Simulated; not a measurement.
# Sn3TePt: a trial structure relaxed

Aim: relax a trial structure of Sn3TePt and see where it ends.

Computed with an electronic-structure code (DFT PBE, scalar-relativistic, plane waves, PAW, unless a step's input says otherwise).

## Step 1: Starting point

The structure is cubic, space group Pm-3m (No. 221). The conventional cell has a = 4.963 Å, b = 4.963 Å, c = 4.963 Å, α = 90.00°, β = 90.00°, γ = 90.00°. Around Sn (site symmetry 4/mmm) lie 2 Pt at 2.48 Å and 8 Sn at 3.51 Å and 4 Te at 3.51 Å. Te (site symmetry m-3m) has 12 Sn at 3.51 Å in its first shell of neighbours. Pt (site symmetry m-3m) has 6 Sn at 2.48 Å in its first shell of neighbours.

As a file:

```cif
data_structure
_symmetry_space_group_name_H-M 'Pm-3m'
_symmetry_Int_Tables_number 221
_cell_length_a 4.9625
_cell_length_b 4.9625
_cell_length_c 4.9625
_cell_angle_alpha 90.000
_cell_angle_beta 90.000
_cell_angle_gamma 90.000
_cell_volume 122.21
loop_
_atom_site_label
_atom_site_type_symbol
_atom_site_symmetry_multiplicity
_atom_site_Wyckoff_symbol
_atom_site_fract_x
_atom_site_fract_y
_atom_site_fract_z
_atom_site_occupancy
Sn1 Sn 3 d 0.50000 0.00000 0.00000 1
Te1 Te 1 b 0.50000 0.50000 0.50000 1
Pt1 Pt 1 a 0.00000 0.00000 0.00000 1
```

Recipe of the guess: species swapped into a database cell of HoRu3C (Pm-3m, No. 221), with Te on the Ho sites, Sn on the Ru sites and Pt on the C sites. The dimensions are guesses.

## Step 2: Probe: one point on a coarse mesh

The input, input.yaml:

```yaml
crystal:
  lattice:
    - [4.96250973, 0.0, 0.0]
    - [0.0, 4.96250973, 0.0]
    - [0.0, 0.0, 4.96250973]
  atoms:
    - { symbol: Sn, position: [0.5, 0.0, 0.0] }
    - { symbol: Sn, position: [0.0, 0.5, 0.0] }
    - { symbol: Sn, position: [0.0, 0.0, 0.5] }
    - { symbol: Te, position: [0.5, 0.5, 0.5] }
    - { symbol: Pt, position: [0.0, 0.0, 0.0] }
basis:
  ecutwfc: 420
kpoints:
  mp_grid: { grid: [4, 4, 4] }
hamiltonian:
  xc: pbe
scf:
  occupations: { method: gaussian, width: 0.1 }
  lower_state_search: "off"
output:
  forces: true
  stress: true
  eigenvalues: true
```

The run is started by

```
$ dft run input.yaml --threads 1 --pin off --max-ram 2560MiB --backend cpu --events-out ev --progress --plain --runs-dir out
```

The program printed, cut to the lines that bear on the results:

```text
[...]
SCF converged after 7 iterations
Free energy (F): -37574.798981 eV
[...]
E sigma→0 (E₀):  -37574.792385 eV
Entropy (-TS):   -0.013193 eV (-2.639 meV/atom)
Fermi energy:    13.447316 eV
[...]
--- Forces (eV/Å), atoms counted from 1 ---
  atom   1  Sn    -0.00000000    -0.00000000     0.00000000
  atom   2  Sn     0.00000000    -0.00000000    -0.00000000
  atom   3  Sn     0.00000000     0.00000000     0.00000000
  atom   4  Te     0.00000000     0.00000000    -0.00000000
  atom   5  Pt    -0.00000000    -0.00000000    -0.00000000
[...]
--- Stress (GPa, compression-positive) ---
       17.469115       0.000000       0.000000
        0.000000      17.469115       0.000000
       -0.000000       0.000000      17.469115
  P = ⅓ Tr σ = 17.4691 GPa (174.691 kbar)
--- Band table (eV; the first three rows and the last of 10) ---
[...]
```

It took 3.3 s on 1 thread of Intel Xeon Platinum 8488C (Sapphire Rapids), shared host; peak memory 0.45 GiB.

The probe gives pressure 17.5 GPa, largest force 0.00 eV/Å, gap on this mesh none (metal). A cheap, loose relaxation comes first.

## Step 3: A loose first relaxation

input.yaml: that of step 2 with these lines changed.

```diff
@@ -24 +24,6 @@
   eigenvalues: true
+relax:
+  adjacent_minimum: "off"
+  f_tol: 0.04
+  max_steps: 70
+  cell: { stress_tol: 0.4 }
```

The run is started by

```
$ dft run input.yaml --threads 1 --pin off --max-ram 2560MiB --backend cpu --events-out ev --progress --plain --runs-dir out
```

The program printed:

```text
Warning: RAYON_NUM_THREADS=1 ignored (pool sized by the plan → 1); use --threads N
Engine: dft, x86_64-unknown-linux-gnu
Pseudopotentials: kind: paw
Pseudopotential: Sn, paw, valence charge 14, recommended cutoff 420 eV (normal), Sn.paw
Pseudopotential: Te, paw, valence charge 16, recommended cutoff 420 eV (normal), Te.paw
Pseudopotential: Pt, paw, valence charge 18, recommended cutoff 420 eV (normal), Pt.paw
Functional definition: PBE
  parameter kappa = 0.804
  parameter beta = 0.06672455060314922
  exchange = pbe_x(kappa = kappa, mu = beta*pi^2/3)
  correlation = pbe_c(beta = beta)
Crystal: 5 atoms, lattice volume = 122.209 Å³
Basis set: ecut = 420 eV, 2373 PW (Γ), exchange–correlation on 72×72×72 points (8 copies of the dense FFT grid, shifted against one another)
Bands: 46, of which v1, the nominal top of the filled ones, is band 38 counted from 1 (37 counted from 0)
Symmetry: 48 space group operations
Space group: Pm-3m (ITA 221), of the structure as read, at distance tolerance 5.0e-5 Å
k-points: 10 of 64
Non-local potential: Sn, projectors of the file, l = 0: 2, l = 1: 2, l = 2: 2, l = 3: 2
Non-local potential: Te, projectors of the file, l = 0: 2, l = 1: 2, l = 2: 2, l = 3: 2
Non-local potential: Pt, projectors of the file, l = 0: 3, l = 1: 2, l = 2: 2, l = 3: 1
PAW form: soft (Blöchl's): semilocal exchange-correlation on the pseudo side does not see the compensation charge
PAW one-centre angular grid: Sn, 590 points (default); XC on 64 Gauss nodes
PAW one-centre angular grid: Te, 590 points (default); XC on 64 Gauss nodes
PAW one-centre angular grid: Pt, 590 points (default); XC on 64 Gauss nodes
Initial density: superposition of atomic densities (neutral atoms: chi_scale 0, normalization atom), corrected by the library's trained network
Initial wavefunctions: pseudopotential atomic-orbital guess
Functional: x = pbe(κ = 0.804, μ = 0.2195149727645171), c = pbe(β = 0.06672455060314922)
SCF iter   1: F=—  HF=-37574.821478 eV  |F-HF|=—  |Δ(HF+E_count)|=         —  Δρ=5.87e-3  dr2=1.08e-1  ethr=1.77e-3  ⟨swp⟩=7.3  Hψ=1922  notcnv=0
preconditioner: auto → Resta (q_TF=auto, 2.521 Å⁻¹)  ε∞=3.3  [insulator: Δε(μ)=0.133 eV  Ē_g=16.942 eV  σ=0.100 eV  W_gap=0.59  n_scr=26 (ndim 8)  ℏωp=25.6 eV  f_vac=0.000  D(μ)=3.18/eV (n_scr^D=18)  ε∞_Penn≈3.3]
SCF iter   2: F=—  HF=-37574.803581 eV  |F-HF|=—  |Δ(HF+E_count)|=   1.79e-2  Δρ=2.47e-3  dr2=2.13e-2  ethr=1.42e-4  ⟨swp⟩=1.2  Hψ=542  notcnv=0
SCF iter   3: F=—  HF=-37574.799077 eV  |F-HF|=—  |Δ(HF+E_count)|=   4.50e-3  Δρ=4.96e-4  dr2=3.73e-4  ethr=2.80e-5  ⟨swp⟩=2.0  Hψ=564  notcnv=0
SCF iter   4: F=—  HF=-37574.799011 eV  |F-HF|=—  |Δ(HF+E_count)|=   6.61e-5  Δρ=1.02e-4  dr2=1.58e-5  ethr=4.91e-7  ⟨swp⟩=2.0  Hψ=816  notcnv=0
SCF iter   5: F=—  HF=-37574.798982 eV  |F-HF|=—  |Δ(HF+E_count)|=   2.95e-5  Δρ=3.78e-5  dr2=2.66e-6  ethr=2.08e-8  ⟨swp⟩=2.3  Hψ=815  notcnv=0  defer=1
SCF iter   6: F=—  HF=-37574.798981 eV  |F-HF|=—  |Δ(HF+E_count)|=   5.41e-7  Δρ=1.17e-5  dr2=3.07e-7  ethr=3.50e-9  ⟨swp⟩=3.0  Hψ=825  notcnv=0  defer=1
SCF iter   7: F=-37574.798981 eV  HF=-37574.798981 eV  |F-HF|=4.51e-10  |Δ(HF+E_count)|=   3.61e-8  Δρ=1.42e-6  dr2=3.28e-9  ethr=1.32e-10  ⟨swp⟩=11.5  Hψ=2064  notcnv=0
SCF 1 converged in 7 iterations: F = -37574.798981 eV  dr2 = 3.28e-9
relax step   1: F+E_penalty+E_count = -37574.79898118 eV  Δ(F+E_penalty+E_count) = +0.000e0 eV  max|allowed force component| = 2.577e-29 eV/Å  Δτ_max = 0.0000 Å  P = +17.469 GPa  Ω = 122.209 Å³  (7 SCF iters, dr2 threshold 1.00e-7 eV, accepted)
Crystal: 5 atoms, lattice volume = 140.968 Å³
Basis set: ecut = 420 eV, 2777 PW (Γ), exchange–correlation on 72×72×72 points (8 copies of the dense FFT grid, shifted against one another)
Initial density: handed on by an earlier stage of this run
Initial wavefunctions: those handed on with the density
iter 1 solved again at ethr=3.63e-4 eV; its pass at ethr=3.10e-3 eV (dr2=2.76e-1 eV) is discarded
SCF iter   1: F=—  HF=-37576.001625 eV  |F-HF|=—  |Δ(HF+E_count)|=         —  Δρ=1.02e-2  dr2=2.76e-1  ethr=3.63e-4  ⟨swp⟩=1.2  Hψ=2626  notcnv=0
preconditioner: auto → Resta (q_TF=auto, 2.461 Å⁻¹)  ε∞=3.1  [insulator: Δε(μ)=0.299 eV  Ē_g=16.311 eV  σ=0.100 eV  W_gap=0.82  n_scr=32 (ndim 8)  ℏωp=23.8 eV  f_vac=0.000  D(μ)=1.52/eV (n_scr^D=6)  ε∞_Penn≈3.1]
SCF iter   2: F=—  HF=-37575.958417 eV  |F-HF|=—  |Δ(HF+E_count)|=   4.32e-2  Δρ=4.38e-3  dr2=4.30e-2  ethr=3.63e-4  ⟨swp⟩=2.0  Hψ=583  notcnv=0
SCF iter   3: F=—  HF=-37575.951304 eV  |F-HF|=—  |Δ(HF+E_count)|=   7.11e-3  Δρ=8.14e-4  dr2=6.84e-4  ethr=5.66e-5  ⟨swp⟩=2.0  Hψ=563  notcnv=0
SCF iter   4: F=—  HF=-37575.951382 eV  |F-HF|=—  |Δ(HF+E_count)|=   7.81e-5  Δρ=1.29e-4  dr2=2.61e-5  ethr=9.00e-7  ⟨swp⟩=2.0  Hψ=876  notcnv=0  defer=3
SCF iter   5: F=—  HF=-37575.951351 eV  |F-HF|=—  |Δ(HF+E_count)|=   3.13e-5  Δρ=3.49e-5  dr2=2.83e-6  ethr=3.43e-8  ⟨swp⟩=2.0  Hψ=576  notcnv=0  defer=3
SCF iter   6: F=-37575.951351 eV  HF=-37575.951351 eV  |F-HF|=3.09e-8  |Δ(HF+E_count)|=   8.86e-8  Δρ=1.00e-5  dr2=1.13e-7  ethr=6.58e-10  ⟨swp⟩=10.7  Hψ=2206  notcnv=0
SCF 2 converged in 6 iterations: F = -37575.951351 eV  dr2 = 1.13e-7
relax step   2: F+E_penalty+E_count = -37575.95135098 eV  Δ(F+E_penalty+E_count) = -1.152e0 eV  max|allowed force component| = 1.505e-28 eV/Å  Δτ_max = 0.0000 Å  P = +4.244 GPa  Ω = 140.968 Å³  energy of the carried Pulay correction = -8.160e-3 eV  (6 SCF iters, dr2 threshold 5.00e-7 eV, accepted)
Crystal: 5 atoms, lattice volume = 148.259 Å³
Basis set: ecut = 420 eV, 2945 PW (Γ), exchange–correlation on 72×72×72 points (8 copies of the dense FFT grid, shifted against one another)
iter 1 solved again at ethr=1.75e-5 eV; its pass at ethr=3.10e-3 eV (dr2=1.33e-2 eV) is discarded
SCF iter   1: F=—  HF=-37576.061988 eV  |F-HF|=—  |Δ(HF+E_count)|=         —  Δρ=2.58e-3  dr2=1.42e-2  ethr=1.75e-5  ⟨swp⟩=2.0  Hψ=2294  notcnv=0
preconditioner: auto → Resta (q_TF=auto, 2.441 Å⁻¹)  ε∞=3.1  [insulator: Δε(μ)=0.290 eV  Ē_g=16.083 eV  σ=0.100 eV  W_gap=0.78  n_scr=32 (ndim 8)  ℏωp=23.2 eV  f_vac=0.000  D(μ)=1.35/eV (n_scr^D=6)  ε∞_Penn≈3.1]
SCF iter   2: F=—  HF=-37576.059668 eV  |F-HF|=—  |Δ(HF+E_count)|=   2.32e-3  Δρ=1.16e-3  dr2=2.26e-3  ethr=1.75e-5  ⟨swp⟩=1.9  Hψ=498  notcnv=0
SCF iter   3: F=—  HF=-37576.059341 eV  |F-HF|=—  |Δ(HF+E_count)|=   3.27e-4  Δρ=2.20e-4  dr2=4.48e-5  ethr=2.98e-6  ⟨swp⟩=2.0  Hψ=569  notcnv=0
SCF iter   4: F=—  HF=-37576.059297 eV  |F-HF|=—  |Δ(HF+E_count)|=   4.41e-5  Δρ=3.40e-5  dr2=1.70e-6  ethr=5.90e-8  ⟨swp⟩=2.2  Hψ=830  notcnv=0
iter 5 did not close the SCF: its close was put off for the readings that it lacked (scf_convergence_deferred on its scf_iter line)
SCF iter   5: F=-37576.059297 eV  HF=-37576.059297 eV  |F-HF|=1.80e-7  |Δ(HF+E_count)|=   5.21e-7  Δρ=1.10e-5  dr2=2.01e-7  ethr=2.24e-9  ⟨swp⟩=2.0  Hψ=832  notcnv=0
SCF iter   6: F=-37576.059297 eV  HF=-37576.059297 eV  |F-HF|=6.49e-9  |Δ(HF+E_count)|=   4.82e-8  Δρ=2.82e-6  dr2=1.31e-8  ethr=2.65e-10  ⟨swp⟩=4.8  Hψ=1844  notcnv=0
SCF 3 converged in 6 iterations: F = -37576.059297 eV  dr2 = 1.31e-8
relax step   3: F+E_penalty+E_count = -37576.05929736 eV  Δ(F+E_penalty+E_count) = -1.079e-1 eV  max|allowed force component| = 1.505e-29 eV/Å  Δτ_max = 0.0000 Å  P = +0.749 GPa  Ω = 148.259 Å³  energy of the carried Pulay correction = -1.103e-2 eV  (6 SCF iters, dr2 threshold 5.00e-7 eV, accepted)
Crystal: 5 atoms, lattice volume = 149.921 Å³
iter 1 solved again at ethr=7.31e-7 eV; its pass at ethr=3.10e-3 eV (dr2=5.55e-4 eV) is discarded
SCF iter   1: F=—  HF=-37576.062993 eV  |F-HF|=—  |Δ(HF+E_count)|=         —  Δρ=5.43e-4  dr2=6.09e-4  ethr=7.31e-7  ⟨swp⟩=2.8  Hψ=2137  notcnv=0
preconditioner: auto → Resta (q_TF=auto, 2.436 Å⁻¹)  ε∞=3.1  [insulator: Δε(μ)=0.284 eV  Ē_g=16.046 eV  σ=0.100 eV  W_gap=0.77  n_scr=32 (ndim 8)  ℏωp=23.1 eV  f_vac=0.000  D(μ)=1.30/eV (n_scr^D=6)  ε∞_Penn≈3.1]
SCF iter   2: F=—  HF=-37576.062886 eV  |F-HF|=—  |Δ(HF+E_count)|=   1.06e-4  Δρ=2.48e-4  dr2=1.00e-4  ethr=7.31e-7  ⟨swp⟩=1.9  Hψ=496  notcnv=0
SCF iter   3: F=—  HF=-37576.062831 eV  |F-HF|=—  |Δ(HF+E_count)|=   5.51e-5  Δρ=4.60e-5  dr2=2.22e-6  ethr=1.32e-7  ⟨swp⟩=2.0  Hψ=560  notcnv=0
iter 4 did not close the SCF: its close was put off for the readings that it lacked (scf_convergence_deferred on its scf_iter line)
SCF iter   4: F=-37576.062832 eV  HF=-37576.062832 eV  |F-HF|=1.89e-8  |Δ(HF+E_count)|=   3.13e-7  Δρ=8.23e-6  dr2=1.07e-7  ethr=2.92e-9  ⟨swp⟩=2.0  Hψ=832  notcnv=0
iter 5 did not close the SCF: its close was put off for the readings that it lacked (scf_convergence_deferred on its scf_iter line)
SCF iter   5: F=-37576.062832 eV  HF=-37576.062832 eV  |F-HF|=1.29e-8  |Δ(HF+E_count)|=   1.86e-8  Δρ=3.06e-6  dr2=1.47e-8  ethr=1.41e-10  ⟨swp⟩=2.0  Hψ=832  notcnv=0
SCF iter   6: F=-37576.062832 eV  HF=-37576.062832 eV  |F-HF|=5.24e-10  |Δ(HF+E_count)|=   4.39e-9  Δρ=8.30e-7  dr2=1.15e-9  ethr=1.94e-11  ⟨swp⟩=1.5  Hψ=1312  notcnv=0
SCF 4 converged in 6 iterations: F = -37576.062832 eV  dr2 = 1.15e-9
relax step   4: F+E_penalty+E_count = -37576.06283162 eV  Δ(F+E_penalty+E_count) = -3.534e-3 eV  max|allowed force component| = 8.342e-30 eV/Å  Δτ_max = 0.0000 Å  P = +0.061 GPa  Ω = 149.921 Å³  energy of the carried Pulay correction = -1.166e-2 eV  (6 SCF iters, dr2 threshold 5.00e-7 eV, accepted)
Initial wavefunctions: pseudopotential atomic-orbital guess (no wavefunctions were taken with the density)
iter 1 solved again at ethr=7.31e-8 eV; its pass at ethr=3.10e-3 eV (dr2=5.55e-5 eV) is discarded
SCF iter   1: F=—  HF=-37576.071792 eV  |F-HF|=—  |Δ(HF+E_count)|=         —  Δρ=3.62e-4  dr2=1.08e-5  ethr=7.31e-8  ⟨swp⟩=4.0  Hψ=3155  notcnv=0
preconditioner: auto → Resta (q_TF=auto, 2.436 Å⁻¹)  ε∞=3.1  [insulator: Δε(μ)=0.284 eV  Ē_g=16.048 eV  σ=0.100 eV  W_gap=0.77  n_scr=32 (ndim 8)  ℏωp=23.1 eV  f_vac=0.000  D(μ)=1.31/eV (n_scr^D=6)  ε∞_Penn≈3.1]
SCF iter   2: F=—  HF=-37576.072719 eV  |F-HF|=—  |Δ(HF+E_count)|=   9.27e-4  Δρ=1.83e-4  dr2=2.95e-6  ethr=1.42e-8  ⟨swp⟩=2.1  Hψ=773  notcnv=0
SCF iter   3: F=—  HF=-37576.073056 eV  |F-HF|=—  |Δ(HF+E_count)|=   3.37e-4  Δρ=2.11e-5  dr2=7.38e-8  ethr=3.88e-9  ⟨swp⟩=2.0  Hψ=602  notcnv=0
iter 4 did not close the SCF: its close was put off for the readings that it lacked (scf_convergence_deferred on its scf_iter line)
SCF iter   4: F=-37576.073060 eV  HF=-37576.073060 eV  |F-HF|=3.10e-8  |Δ(HF+E_count)|=   3.64e-6  Δρ=2.02e-6  dr2=1.90e-9  ethr=9.71e-11  ⟨swp⟩=2.0  Hψ=602  notcnv=0
iter 5 did not close the SCF: its close was put off for the readings that it lacked (scf_convergence_deferred on its scf_iter line)
SCF iter   5: F=-37576.073060 eV  HF=-37576.073060 eV  |F-HF|=7.28e-11  |Δ(HF+E_count)|=   3.16e-8  Δρ=1.91e-7  dr2=4.56e-11  ethr=2.50e-12  ⟨swp⟩=2.9  Hψ=861  notcnv=0
SCF iter   6: F=-37576.073060 eV  HF=-37576.073060 eV  |F-HF|=3.64e-11  |Δ(HF+E_count)|=  5.82e-11  Δρ=6.54e-8  dr2=6.00e-12  ethr=1.00e-12  ⟨swp⟩=4.0  Hψ=1541  notcnv=0
SCF 5 converged in 6 iterations: F = -37576.073060 eV  dr2 = 6.00e-12
relax step   5: F+E_penalty+E_count = -37576.07305968 eV  Δ(F+E_penalty+E_count) = -1.023e-2 eV  max|allowed force component| = 7.882e-30 eV/Å  Δτ_max = 0.0000 Å  P = +0.074 GPa  Ω = 149.921 Å³  stress off target by 7.42e-2 GPa  SCF on the basis re-selected at this cell (its energy is not comparable with the rows above)  (6 SCF iters)
basis re-selected at this cell: Δ(F+E_penalty+E_count) = -1.023e-2 eV, ΔP = +0.013 GPa vs the last step (what re-selecting the basis moved, of the pressure what is left beyond the Pulay correction that the steps carried, after the strain that the cell walked since its last selection, with what the two solves' SCF thresholds leave and, on support functions, any second-order correction that the steps lacked; it is no measure of the basis error at this ecutwfc). This SCF's stress stands 7.42e-2 GPa from its target on what of the cell is left free (relax.cell.stress_tol is 4.00e-1 GPa) and its largest allowed force component is 7.88e-30 eV/Å (relax.f_tol is 4.00e-2 eV/Å): within both
SCF converged after 6 iterations
Free energy (F): -37576.073060 eV
Harris-Foulkes:  -37576.073060 eV  (|F-HF|=3.64e-11)
Internal energy: -37576.066520 eV  (E = F + TS)
E sigma→0 (E₀):  -37576.069790 eV
Entropy (-TS):   -0.006540 eV (-1.308 meV/atom)
Fermi energy:    10.118150 eV
--- Per-component energies (eV) ---
  E_band       = -914.657619
  E_kinetic    = 1374.378939
  E_local      = -7108.728645  (includes V_loc(G=0)·N_el)
  E_nonlocal   = -208.714053
  E_hartree    = 3725.110656
  E_xc         = -1533.265488
  E_vxc        = -693.722047  (∫ρ·V_xc dr)
  E_paw        = -26521.306576  (= ΣΔE_a)
  E_vpaw       = -1728.093270  (= ΣTr[D̂ρ^β])
  E_aug_tail   = 0.000053  (compensation charges beyond the density's cutoff)
  E_ewald      = -7303.541407
  E_smearing   = -0.006540  (= −TS)
  E_closure    = -0.000000  (closes the sum)
  Σ components = -37576.073060   (vs F -37576.073060, Δ=0.00e0)
--- Forces (eV/Å), atoms counted from 1 ---
  atom   1  Sn     0.00000000     0.00000000    -0.00000000
  atom   2  Sn     0.00000000    -0.00000000     0.00000000
  atom   3  Sn     0.00000000     0.00000000    -0.00000000
  atom   4  Te    -0.00000000     0.00000000    -0.00000000
  atom   5  Pt    -0.00000000     0.00000000    -0.00000000
  max |Σ_I F_I| component: 1.23e-29 eV/Å
--- Stress (GPa, compression-positive) ---
        0.074240       0.000000       0.000000
        0.000000       0.074240      -0.000000
        0.000000      -0.000000       0.074240
  P = ⅓ Tr σ = 0.0742 GPa (0.742 kbar)
--- Band table (eV; the first three rows and the last of 10) ---
  k-point 0: bands = ["-88.8308", "-43.0997", "-43.0997", "-43.0997", "-26.6976", "-26.6976", "-26.6976", "-26.6961", "-26.6961", "-12.1219", "-12.1219", "-12.1032", "-12.1032", "-12.1032", "-12.0818", "-12.0198", "-12.0071", "-12.0071", "-12.0071", "-11.9794", "-11.9794", "-11.9212", "-11.9212", "-11.9212", "-1.3563", "1.0098", "2.6804", "2.6804", "6.3002", "6.3002", "6.3002", "6.3751", "6.3751", "6.3751", "8.4945", "8.4945", "9.3658", "9.3658", "9.3658", "11.0778", "11.0778", "11.0778", "11.5367", "13.7068", "13.7068", "13.7068"]
  k-point 1: bands = ["-88.8308", "-43.1002", "-43.0997", "-43.0997", "-26.6976", "-26.6976", "-26.6976", "-26.6961", "-26.6961", "-12.1216", "-12.1167", "-12.1030", "-12.1030", "-12.1026", "-12.0867", "-12.0112", "-12.0076", "-11.9942", "-11.9942", "-11.9793", "-11.9697", "-11.9333", "-11.9333", "-11.9212", "-1.1484", "0.8416", "2.6083", "2.7133", "5.7521", "5.9857", "5.9857", "6.3778", "6.9144", "6.9144", "8.0951", "8.5499", "8.9275", "8.9275", "9.6361", "10.2756", "11.1598", "11.1598", "12.3906", "13.1107", "13.1107", "13.5199"]
  k-point 2: bands = ["-88.8308", "-43.1008", "-43.0997", "-43.0997", "-26.6976", "-26.6976", "-26.6976", "-26.6961", "-26.6961", "-12.1212", "-12.1084", "-12.1028", "-12.1028", "-12.1020", "-12.0946", "-12.0082", "-12.0060", "-11.9792", "-11.9649", "-11.9649", "-11.9618", "-11.9618", "-11.9564", "-11.9212", "-0.8529", "0.5077", "2.7472", "2.7562", "4.9659", "5.8518", "5.8518", "6.3806", "7.6760", "7.6760", "8.0155", "8.0155", "8.0155", "8.6453", "9.6803", "10.5261", "11.3137", "11.8801", "11.8801", "12.1000", "12.1000", "15.6840"]
  k-point 9: bands = ["-88.8308", "-43.1008", "-43.1008", "-43.1008", "-26.6977", "-26.6977", "-26.6977", "-26.6961", "-26.6961", "-12.1196", "-12.1113", "-12.1113", "-12.1113", "-12.0943", "-12.0943", "-11.9809", "-11.9809", "-11.9809", "-11.9489", "-11.9489", "-11.9489", "-11.9460", "-11.9460", "-11.9460", "-0.5444", "2.6801", "2.6801", "2.6801", "3.6046", "4.9540", "4.9540", "4.9540", "5.1701", "5.1701", "7.3689", "7.3689", "7.3689", "12.2946", "12.2946", "12.2946", "13.5931", "13.5931", "13.5931", "15.8999", "16.4409", "16.4409"]
--- Relaxed structure (4 steps of the walk, 4 accepted, 1 SCFs on fresh bases) ---
  F+E_penalty+E_count = -37576.07305968 eV   max|allowed force component| = 7.882e-30 eV/Å   (the final SCF, on the basis selected at the relaxed cell)
  cell:  # Å, volume = 149.9205 Å³
    - [5.312354165181882, 2.1827206036388667e-33, 2.8246972517679458e-33]
    - [1.925929944387236e-33, 5.312354165181882, 2.567906592516314e-34]
    - [2.5679065925163142e-33, 2.567906592516314e-34, 5.312354165181882]
  atoms:
    - { symbol: Sn, position: [0.5, -5.053332726010291e-37, -3.7394662165366256e-37] }
    - { symbol: Sn, position: [-7.923625713710597e-36, 0.5, 3.031999635332398e-38] }
    - { symbol: Sn, position: [-1.1157758657761079e-35, -7.074665816538188e-37, 0.5] }
    - { symbol: Te, position: [0.5, 0.5, 0.5] }
    - { symbol: Pt, position: [1.2693971805325467e-35, 4.042666180574951e-37, 2.324533053480236e-37] }
```

It took 16 s on 1 thread of Intel Xeon Platinum 8488C (Sapphire Rapids), shared host; peak memory 0.47 GiB.

Relaxation path:

```
step  energy from step 1 (eV/cell)  largest force component (eV/Å)  pressure (GPa)  volume (Å³)
   1                        0.0000                          0.0000           17.47       122.21
   2                       -1.1524                          0.0000            4.24       140.97
   3                       -1.2603                          0.0000            0.75       148.26
   4                       -1.2639                          0.0000            0.06       149.92
   5                       -1.2741                          0.0000            0.07       149.92
```

Step 1 is the start. Step 5 repeats the geometry before it on a plane-wave basis chosen anew for that cell, so its energy need not be comparable with the rows above.

|  | before | after | change |
| --- | --- | --- | --- |
| a (Å) | 4.963 | 5.312 | +7.0 % |
| b (Å) | 4.963 | 5.312 | +7.0 % |
| c (Å) | 4.963 | 5.312 | +7.0 % |
| volume (Å³/atom) | 24.44 | 29.98 | +22.7 % |
| shortest distance (Å) | 2.481 | 2.656 | +7.0 % |
| space group (0.01 Å) | Pm-3m | Pm-3m | same |

Forces and stress were held to the start's 48 operations: a distortion of lower symmetry was not tested.

(Part 1 of 2 ends here.)
